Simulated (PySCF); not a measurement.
# CH₃FO₂Si: core binding energies at several levels of theory, part 2 of 4

PySCF 2.14.0. Atoms count from 0.

## 5. Core-electron binding energies: PBE0, X2C

The job: settings as JSON, then the geometry in Å.

```
{"job": {"kind": "xps", "xc": "PBE0"}, "charge": 0, "multiplicity": 1}
O      1.443357    -1.042104    -0.529617
C      1.489752     0.085072    -0.117105
O      0.412963     0.778966     0.231749
Si    -1.082122    -0.040448     0.082732
F     -2.138197     1.059227     0.609870
H      2.422088     0.670418     0.015669
H     -1.123080    -1.204368     0.993084
H     -1.369845    -0.325922    -1.338829
```

With the program's defaults for keys left out, this is: delta-SCF UKS PBE0, pcX-2 on the ionised atom, pcseg-1 elsewhere, spin-free X2C.

The log of the run:

```text
ground state, core basis on atom 0 (O), 120 functions
  cycle   1  E = -579.91526393  |g| = 9.85e-01
  cycle   2  E = -579.53250583  |g| = 1.75e+00
  cycle   3  E = -580.07775147  |g| = 2.79e-01
  cycle   4  E = -580.09136190  |g| = 8.07e-02
  cycle   5  E = -580.09248183  |g| = 1.15e-02
  cycle   6  E = -580.09250703  |g| = 4.24e-03
  cycle   7  E = -580.09251019  |g| = 1.46e-03
  cycle   8  E = -580.09251053  |g| = 3.55e-04
  E(ground) = -580.09246006 Eh
hole in O 1s of atom 0
  cycle   1  E = -559.50037344  |g| = 2.23e+00
  cycle   2  E = -559.14023715  |g| = 2.15e+00
  cycle   3  E = -560.18922417  |g| = 5.96e-01
  cycle   4  E = -560.23872223  |g| = 4.56e-01
  cycle   5  E = -560.31651331  |g| = 5.22e-02
  cycle   6  E = -560.31737449  |g| = 1.65e-02
  cycle   7  E = -560.31748840  |g| = 3.80e-03
  cycle   8  E = -560.31749339  |g| = 1.84e-03
  cycle   9  E = -560.31749457  |g| = 3.61e-04
  E(ion) = -560.31745829 Eh   <S^2> = 0.7596   hole on atom = 1.000   binding energy = 538.105 eV
ground state, core basis on atom 1 (C), 120 functions
  cycle   1  E = -580.07141201  |g| = 8.10e-02
  cycle   2  E = -580.06975467  |g| = 1.11e-01
  cycle   3  E = -580.07185502  |g| = 2.90e-02
  cycle   4  E = -580.07198718  |g| = 1.21e-02
  cycle   5  E = -580.07201323  |g| = 7.98e-04
  cycle   6  E = -580.07201361  |g| = 1.41e-04
  E(ground) = -580.07191924 Eh
hole in C 1s of atom 1
  cycle   1  E = -568.69846641  |g| = 1.50e+00
  cycle   2  E = -566.95344215  |g| = 2.15e+00
  cycle   3  E = -569.04357243  |g| = 6.01e-01
  cycle   4  E = -569.14137678  |g| = 4.63e-01
  cycle   5  E = -569.20146297  |g| = 2.29e-01
  cycle   6  E = -569.21919520  |g| = 8.97e-02
  cycle   7  E = -569.22213348  |g| = 1.09e-02
  cycle   8  E = -569.22221959  |g| = 3.61e-03
  cycle   9  E = -569.22225356  |g| = 2.60e-03
  cycle  10  E = -569.22228268  |g| = 1.74e-03
  cycle  11  E = -569.22229393  |g| = 9.54e-04
  cycle  12  E = -569.22229887  |g| = 4.52e-04
  E(ion) = -569.22223895 Eh   <S^2> = 0.7815   hole on atom = 1.000   binding energy = 295.235 eV
ground state, core basis on atom 2 (O), 120 functions
  cycle   1  E = -580.09677595  |g| = 9.39e-02
  cycle   2  E = -580.09637059  |g| = 6.01e-02
  cycle   3  E = -580.09644006  |g| = 5.69e-02
  cycle   4  E = -580.09698672  |g| = 1.04e-02
  cycle   5  E = -580.09700455  |g| = 1.15e-03
  cycle   6  E = -580.09700695  |g| = 1.71e-04
  E(ground) = -580.09701135 Eh
hole in O 1s of atom 2
  cycle   1  E = -559.46383488  |g| = 2.24e+00
  cycle   2  E = -558.88168749  |g| = 2.30e+00
  cycle   3  E = -560.07865668  |g| = 7.40e-01
  cycle   4  E = -560.18182035  |g| = 5.22e-01
  cycle   5  E = -560.28229317  |g| = 5.16e-02
  cycle   6  E = -560.28297853  |g| = 2.58e-02
  cycle   7  E = -560.28319587  |g| = 5.42e-03
  cycle   8  E = -560.28320547  |g| = 1.41e-03
  cycle   9  E = -560.28320757  |g| = 3.22e-04
  E(ion) = -560.28309701 Eh   <S^2> = 0.7586   hole on atom = 1.000   binding energy = 539.164 eV
ground state, core basis on atom 3 (Si), 131 functions
  cycle   1  E = -580.14531128  |g| = 2.23e-01
  cycle   2  E = -580.14390106  |g| = 1.23e-01
  cycle   3  E = -580.14381775  |g| = 1.20e-01
  cycle   4  E = -580.14638695  |g| = 2.49e-02
  cycle   5  E = -580.14649350  |g| = 5.39e-03
  cycle   6  E = -580.14649935  |g| = 4.58e-04
  E(ground) = -580.14670883 Eh
hole in Si 1s of atom 3
  cycle   1  E = -511.21142666  |g| = 4.38e+00
  cycle   2  E = -511.58863035  |g| = 1.92e+00
  cycle   3  E = -512.03816405  |g| = 7.36e-01
  cycle   4  E = -512.22288699  |g| = 3.37e-01
  cycle   5  E = -512.25478952  |g| = 1.37e-01
  cycle   6  E = -512.26153692  |g| = 4.66e-02
  cycle   7  E = -512.26233425  |g| = 9.16e-03
  cycle   8  E = -512.26236686  |g| = 2.48e-03
  cycle   9  E = -512.26236982  |g| = 1.02e-03
  cycle  10  E = -512.26237012  |g| = 2.54e-04
  E(ion) = -512.26257360 Eh   <S^2> = 0.7517   hole on atom = 1.000   binding energy = 1847.221 eV
hole in Si 2p of atom 3
  cycle   1  E = -575.83048481  |g| = 1.22e+00
  cycle   2  E = -575.86954627  |g| = 9.38e-01
  cycle   3  E = -576.10201872  |g| = 3.05e-01
  cycle   4  E = -576.13418707  |g| = 9.23e-02
  cycle   5  E = -576.13616291  |g| = 5.07e-02
  cycle   6  E = -576.13705579  |g| = 1.90e-02
  cycle   7  E = -576.13719625  |g| = 2.61e-03
  cycle   8  E = -576.13719928  |g| = 6.38e-04
  cycle   9  E = -576.13719851  |g| = 4.57e-04
  E(ion) = -576.13739943 Eh   <S^2> = 0.7526   hole on atom = 1.003   binding energy = 109.099 eV
  2p3/2 = 108.955 eV   2p1/2 = 109.579 eV
ground state, core basis on atom 4 (F), 120 functions
  cycle   1  E = -580.11847586  |g| = 1.11e-01
  cycle   2  E = -580.11840603  |g| = 4.16e-02
  cycle   3  E = -580.11838346  |g| = 4.43e-02
  cycle   4  E = -580.11865536  |g| = 3.06e-03
  cycle   5  E = -580.11865774  |g| = 1.48e-03
  cycle   6  E = -580.11865764  |g| = 1.77e-04
  E(ground) = -580.11870144 Eh
hole in F 1s of atom 4
  cycle   1  E = -553.79025717  |g| = 2.60e+00
  cycle   2  E = -553.97784199  |g| = 1.94e+00
  cycle   3  E = -554.67742166  |g| = 2.05e-01
  cycle   4  E = -554.68133358  |g| = 1.18e-01
  cycle   5  E = -554.68643919  |g| = 2.24e-02
  cycle   6  E = -554.68660380  |g| = 8.54e-03
  cycle   7  E = -554.68663171  |g| = 2.33e-03
  cycle   8  E = -554.68663321  |g| = 6.30e-04
  cycle   9  E = -554.68663362  |g| = 1.51e-04
  E(ion) = -554.68662445 Eh   <S^2> = 0.7550   hole on atom = 1.000   binding energy = 692.042 eV
```

Wall time 20 s (1 thread of Arm Neoverse V2, shared host); peak memory 0.46 GiB.

Binding energies by hole, beside the orbital energy of the ground state; the difference holds orbital relaxation and, for a density functional, its self-interaction error:

| hole | stands for | environment | ΔSCF (eV; 2p as the shell's mean) | −ε (eV) | ⟨S²⟩ |
| --- | --- | --- | --- | --- | --- |
| O1s on O0 | O0 | carbonyl oxygen | 538.11 | 523.5 | 0.760 |
| C1s on C1 | C1 | carbonyl carbon | 295.23 | 282.5 | 0.781 |
| O1s on O2 | O2 | oxygen bonded to C, Si | 539.16 | 524.6 | 0.759 |
| Si1s on Si3 | Si3 | silicon bonded to F, O, 2 H | 1847.22 | 1808.8 | 0.752 |
| Si2p on Si3 | Si3 | silicon bonded to F, O, 2 H | 109.16 | 101.5 | 0.753 |
| F1s on F4 | F4 | fluorine bonded to Si | 692.04 | 674.6 | 0.755 |

With the spin-orbit splitting: Si3 2p3/2 108.96, 2p1/2 109.58 eV. The table gives each 2p level as the mean over the whole 2p shell (two parts 2p3/2, one part 2p1/2), which differs a little from the single hole in the log.

## 6. X-ray photoelectron lines: PBE, X2C

Same as in step 5 but for these lines:

```diff
@@ -1,2 +1,2 @@
-{"job": {"kind": "xps", "xc": "PBE0"}, "charge": 0, "multiplicity": 1}
+{"job": {"kind": "xps", "xc": "PBE"}, "charge": 0, "multiplicity": 1}
 O      1.443357    -1.042104    -0.529617
```

Method: delta-SCF UKS PBE, pcX-2 on the ionised atom, pcseg-1 elsewhere, spin-free X2C.

The log of the run:

```text
ground state, core basis on atom 0 (O), 120 functions
  cycle   1  E = -579.86851150  |g| = 1.08e+00
  cycle   2  E = -578.79835987  |g| = 2.53e+00
  cycle   3  E = -580.01015738  |g| = 5.76e-01
  cycle   4  E = -580.07180027  |g| = 1.50e-01
  cycle   5  E = -580.07568109  |g| = 3.31e-02
  cycle   6  E = -580.07589690  |g| = 1.44e-02
  cycle   7  E = -580.07593564  |g| = 4.70e-03
  cycle   8  E = -580.07593817  |g| = 1.03e-03
  cycle   9  E = -580.07593841  |g| = 2.57e-04
  E(ground) = -580.07588134 Eh
hole in O 1s of atom 0
  cycle   1  E = -559.49481204  |g| = 2.25e+00
  cycle   2  E = -558.30533446  |g| = 2.64e+00
  cycle   3  E = -559.99272235  |g| = 8.88e-01
  cycle   4  E = -560.04822766  |g| = 8.24e-01
  cycle   5  E = -560.30954775  |g| = 8.94e-02
  cycle   6  E = -560.31031510  |g| = 8.53e-02
  cycle   7  E = -560.31268420  |g| = 1.25e-02
  cycle   8  E = -560.31273864  |g| = 4.95e-03
  cycle   9  E = -560.31274994  |g| = 5.32e-04
  cycle  10  E = -560.31274940  |g| = 8.98e-05
  E(ion) = -560.31271190 Eh   <S^2> = 0.7578   hole on atom = 1.000   binding energy = 537.783 eV
ground state, core basis on atom 1 (C), 120 functions
  cycle   1  E = -580.05424685  |g| = 9.55e-02
  cycle   2  E = -580.04912528  |g| = 1.75e-01
  cycle   3  E = -580.05436913  |g| = 5.68e-02
  cycle   4  E = -580.05482477  |g| = 3.05e-02
  cycle   5  E = -580.05499964  |g| = 3.07e-03
  cycle   6  E = -580.05500360  |g| = 5.08e-04
  cycle   7  E = -580.05500249  |g| = 2.09e-04
  E(ground) = -580.05488930 Eh
hole in C 1s of atom 1
  cycle   1  E = -568.70520843  |g| = 1.51e+00
  cycle   2  E = -565.86666204  |g| = 2.74e+00
  cycle   3  E = -568.92628405  |g| = 8.42e-01
  cycle   4  E = -569.00291805  |g| = 7.75e-01
  cycle   5  E = -569.10665398  |g| = 5.69e-01
  cycle   6  E = -569.22029756  |g| = 1.70e-01
  cycle   7  E = -569.23409302  |g| = 3.70e-02
  cycle   8  E = -569.23481882  |g| = 1.22e-02
  cycle   9  E = -569.23486878  |g| = 3.03e-03
  cycle  10  E = -569.23487275  |g| = 6.03e-04
  cycle  11  E = -569.23487224  |g| = 2.00e-04
  E(ion) = -569.23480886 Eh   <S^2> = 0.7704   hole on atom = 1.000   binding energy = 294.429 eV
ground state, core basis on atom 2 (O), 120 functions
  cycle   1  E = -580.07901653  |g| = 1.17e-01
  cycle   2  E = -580.07732002  |g| = 1.06e-01
  cycle   3  E = -580.07695902  |g| = 1.14e-01
  cycle   4  E = -580.07913703  |g| = 3.29e-02
  cycle   5  E = -580.07933909  |g| = 2.27e-03
  cycle   6  E = -580.07934150  |g| = 5.09e-04
  cycle   7  E = -580.07934142  |g| = 2.79e-04
  E(ground) = -580.07932241 Eh
hole in O 1s of atom 2
  cycle   1  E = -559.45724649  |g| = 2.26e+00
  cycle   2  E = -557.83400804  |g| = 2.91e+00
  cycle   3  E = -559.72296729  |g| = 1.17e+00
  cycle   4  E = -560.01908204  |g| = 8.22e-01
  cycle   5  E = -560.27293616  |g| = 1.29e-01
  cycle   6  E = -560.27539267  |g| = 9.97e-02
  cycle   7  E = -560.27864590  |g| = 2.02e-02
  cycle   8  E = -560.27878892  |g| = 5.64e-03
  cycle   9  E = -560.27880305  |g| = 1.24e-03
  cycle  10  E = -560.27880407  |g| = 1.68e-04
  E(ion) = -560.27864554 Eh   <S^2> = 0.7570   hole on atom = 1.000   binding energy = 538.804 eV
ground state, core basis on atom 3 (Si), 131 functions
  cycle   1  E = -580.12831960  |g| = 2.81e-01
  cycle   2  E = -580.12403695  |g| = 1.80e-01
  cycle   3  E = -580.11727174  |g| = 2.55e-01
  cycle   4  E = -580.12897474  |g| = 6.26e-02
  cycle   5  E = -580.12968522  |g| = 1.59e-02
  cycle   6  E = -580.12972992  |g| = 2.02e-03
  cycle   7  E = -580.12973131  |g| = 7.35e-04
  cycle   8  E = -580.12973243  |g| = 3.24e-04
  E(ground) = -580.13000860 Eh
hole in Si 1s of atom 3
  cycle   1  E = -511.23205339  |g| = 4.41e+00
  cycle   2  E = -509.65558992  |g| = 2.81e+00
  cycle   3  E = -508.59578381  |g| = 2.14e+00
  cycle   4  E = -512.14365581  |g| = 5.27e-01
  cycle   5  E = -512.18746843  |g| = 5.20e-01
  cycle   6  E = -512.26748436  |g| = 2.59e-01
  cycle   7  E = -512.29115358  |g| = 8.67e-02
  cycle   8  E = -512.29372203  |g| = 3.24e-02
  cycle   9  E = -512.29407132  |g| = 9.94e-03
  cycle  10  E = -512.29410256  |g| = 3.72e-03
  cycle  11  E = -512.29410772  |g| = 2.71e-04
  E(ion) = -512.29436835 Eh   <S^2> = 0.7513   hole on atom = 1.000   binding energy = 1845.902 eV
hole in Si 2p of atom 3
  cycle   1  E = -575.82681871  |g| = 1.23e+00
  cycle   2  E = -574.89929086  |g| = 1.69e+00
  cycle   3  E = -575.80575431  |g| = 8.76e-01
  cycle   4  E = -576.08924608  |g| = 3.44e-01
  cycle   5  E = -576.11459838  |g| = 2.41e-01
  cycle   6  E = -576.13708204  |g| = 5.01e-02
  cycle   7  E = -576.13805626  |g| = 1.93e-02
  cycle   8  E = -576.13820048  |g| = 3.74e-03
  cycle   9  E = -576.13820683  |g| = 9.70e-04
  cycle  10  E = -576.13820736  |g| = 7.05e-04
  cycle  11  E = -576.13820746  |g| = 7.20e-05
  E(ion) = -576.13846183 Eh   <S^2> = 0.7516   hole on atom = 1.002   binding energy = 108.616 eV
  2p3/2 = 108.479 eV   2p1/2 = 109.111 eV
ground state, core basis on atom 4 (F), 120 functions
  cycle   1  E = -580.10121309  |g| = 1.39e-01
  cycle   2  E = -580.10082754  |g| = 6.53e-02
  cycle   3  E = -580.10041738  |g| = 8.56e-02
  cycle   4  E = -580.10148785  |g| = 8.18e-03
  cycle   5  E = -580.10150117  |g| = 2.49e-03
  cycle   6  E = -580.10150650  |g| = 8.84e-04
  cycle   7  E = -580.10150529  |g| = 2.29e-04
  E(ground) = -580.10153981 Eh
hole in F 1s of atom 4
  cycle   1  E = -553.77785978  |g| = 2.61e+00
  cycle   2  E = -552.01242454  |g| = 2.69e+00
  cycle   3  E = -553.49168097  |g| = 1.58e+00
  cycle   4  E = -554.55083637  |g| = 5.94e-01
  cycle   5  E = -554.57654664  |g| = 5.13e-01
  cycle   6  E = -554.67659069  |g| = 7.30e-02
  cycle   7  E = -554.67884356  |g| = 9.60e-03
  cycle   8  E = -554.67888013  |g| = 4.53e-03
  cycle   9  E = -554.67888809  |g| = 1.85e-03
  cycle  10  E = -554.67888865  |g| = 2.81e-04
  E(ion) = -554.67884383 Eh   <S^2> = 0.7540   hole on atom = 1.000   binding energy = 691.787 eV
```

Run time: 11 s. Hardware: 1 thread of Arm Neoverse V2, shared host; peak memory 0.46 GiB.

The holes in one table. −ε is the ground-state orbital energy:

```
       hole  stands for                  environment  ΔSCF (eV; 2p as the shell's mean)  −ε (eV)   ⟨S²⟩
  O1s on O0          O0              carbonyl oxygen                             537.78    511.0  0.758
  C1s on C1          C1              carbonyl carbon                             294.43    273.0  0.770
  O1s on O2          O2       oxygen bonded to C, Si                             538.80    512.1  0.757
Si1s on Si3         Si3  silicon bonded to F, O, 2 H                            1845.90   1785.5  0.751
Si2p on Si3         Si3  silicon bonded to F, O, 2 H                             108.69     95.9  0.752
  F1s on F4          F4        fluorine bonded to Si                             691.79    660.7  0.754
```

With the spin-orbit splitting: Si3 2p3/2 108.48, 2p1/2 109.11 eV. The table gives each 2p level as the mean over the whole 2p shell (two parts 2p3/2, one part 2p1/2), which differs a little from the single hole in the log.

(Part 2 of 4 ends here.)
